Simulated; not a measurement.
What does this script print? It uses the Python package of the program (0.2.0).

The script, `opt_ch9nsisn.py`:
```python
"""Geometry optimisation of CH9NSiSn."""

import dft as az
import numpy as np
import pandas as pd

geometry_ang = [
    ("C", (-1.1795, 1.3126, -0.781)),
    ("Sn", (0.2467, -0.1146, -1.2941)),
    ("N", (0.2634, -1.5678, 0.1493)),
    ("Si", (0.9672, -0.784, 1.6581)),
    ("H", (-2.2066, 0.8521, -0.6671)),
    ("H", (-0.9346, 1.8894, 0.1429)),
    ("H", (-1.278, 2.1009, -1.6106)),
    ("H", (-0.1225, -0.8247, -2.8364)),
    ("H", (1.8248, 0.6703, -1.3641)),
    ("H", (-0.6921, -1.8473, 0.365)),
    ("H", (2.2273, -0.2439, 1.4531)),
    ("H", (-0.0027, 0.2923, 2.0797)),
    ("H", (0.907, -1.7703, 2.7199)),
]
geometry = az.Crystal.molecule()
for symbol, xyz in geometry_ang:
    geometry = geometry.atom(symbol, xyz)

calculation = geometry.calculation().basis(gaussian="def2-SVP").functional("HF")
symbols = [site.symbol for site in geometry.cartesian_sites]
start = np.array([site.position_ang for site in geometry.cartesian_sites], dtype=float)
rep = calculation.relax(force_tolerance=0.005).run(threads=1).report
end = np.array(rep["positions_ang"])

print("reference energy %16.6f eV" % rep["reference_energy_ev"])
print("total energy     %16.6f eV" % rep["free_energy_ev"])
print("occupied (up, down):", rep["n_occupied"], " virtual:", rep["n_virtual"], " frozen:", rep["n_frozen"])

print("bond        before    after (A)")
for i, j in [(0, 1), (0, 4), (0, 5), (0, 6), (1, 2), (1, 7), (1, 8), (2, 3), (2, 9), (3, 10), (3, 11), (3, 12)]:
    d0, d1 = (np.linalg.norm(xyz[i] - xyz[j]) for xyz in (start, end))
    print(f"{symbols[i]}{i}-{symbols[j]}{j}".ljust(10), f"{d0:8.4f} {d1:8.4f}")

charges = rep["charge_distribution"]
table = pd.DataFrame({"atom": symbols, "mulliken": charges["mulliken_charges_e"], "lowdin": charges["lowdin_charges_e"]})
print(table.round(3).to_string())
print("dipole (e A):", np.round(charges["dipole_moment_e_ang"], 4) + 0.0)
with open("ch9nsisn_opt.xyz", "w") as handle:
    handle.write(f"{len(symbols)}\nrelaxed CH9NSiSn\n")
    handle.writelines(f"{s:2s} {x:11.6f} {y:11.6f} {z:11.6f}\n" for s, (x, y, z) in zip(symbols, end))
```

```console
$ python opt_ch9nsisn.py
reference energy    -16317.993677 eV
total energy        -16317.993677 eV
occupied (up, down): [29, 29]  virtual: [88, 88]  frozen: 0
bond        before    after (A)
C0-Sn1       2.0819   2.1553
C0-H4        1.1314   1.0903
C0-H5        1.1164   1.0905
C0-H6        1.1486   1.0908
Sn1-N2       2.0483   2.0463
Sn1-H7       1.7376   1.7128
Sn1-H8       1.7639   1.7136
N2-Si3       1.8402   1.7211
N2-H9        1.0186   1.0048
Si3-H10      1.3862   1.4860
Si3-H11      1.5089   1.4872
Si3-H12      1.4505   1.4871
   atom  mulliken  lowdin
0     C    -0.400  -0.111
1    Sn     0.988   0.484
2     N    -0.873  -0.199
3    Si     0.815   0.403
4     H     0.068   0.008
5     H     0.070   0.008
6     H     0.064   0.006
7     H    -0.174  -0.115
8     H    -0.178  -0.118
9     H     0.172   0.000
10    H    -0.189  -0.111
11    H    -0.182  -0.128
12    H    -0.181  -0.127
dipole (e A): [-0.1834  0.0335 -0.2565]
```

It writes `ch9nsisn_opt.xyz`:
```text
13
relaxed CH9NSiSn
C    -1.056377    1.642999   -1.029228
Sn    0.087547   -0.152617   -1.364547
N     0.157593   -1.255341    0.357739
Si    0.793158   -0.860734    1.907766
H    -2.069135    1.387518   -0.716515
H    -0.591180    2.246820   -0.249430
H    -1.109642    2.236466   -1.942872
H    -0.659153   -1.179536   -2.514079
H     1.687210    0.224204   -1.849825
H    -0.211698   -2.184183    0.255656
H     1.288716    0.538863    1.846056
H    -0.220347   -0.945444    2.992882
H     1.923708   -1.734014    2.321096
```

Reading the output:
- Total energies depend on the basis set; only differences at equal settings carry meaning.
- The end point is the stationary point reached from this start; no frequency run checks that it is a minimum, and the basis set is modest.
- def2 sets replace the cores of elements past krypton by effective core potentials.
- The Löwdin charges here are taken after orthogonalising the functions within each atom; they differ from plain Löwdin charges, and their signs can be unphysical.
- Finished in 2.3 min on 1 thread of Arm Neoverse V2, with other jobs on the host, peak memory 0.39 GiB.

(Lines on the test bed's own set-up are left out of the output.)
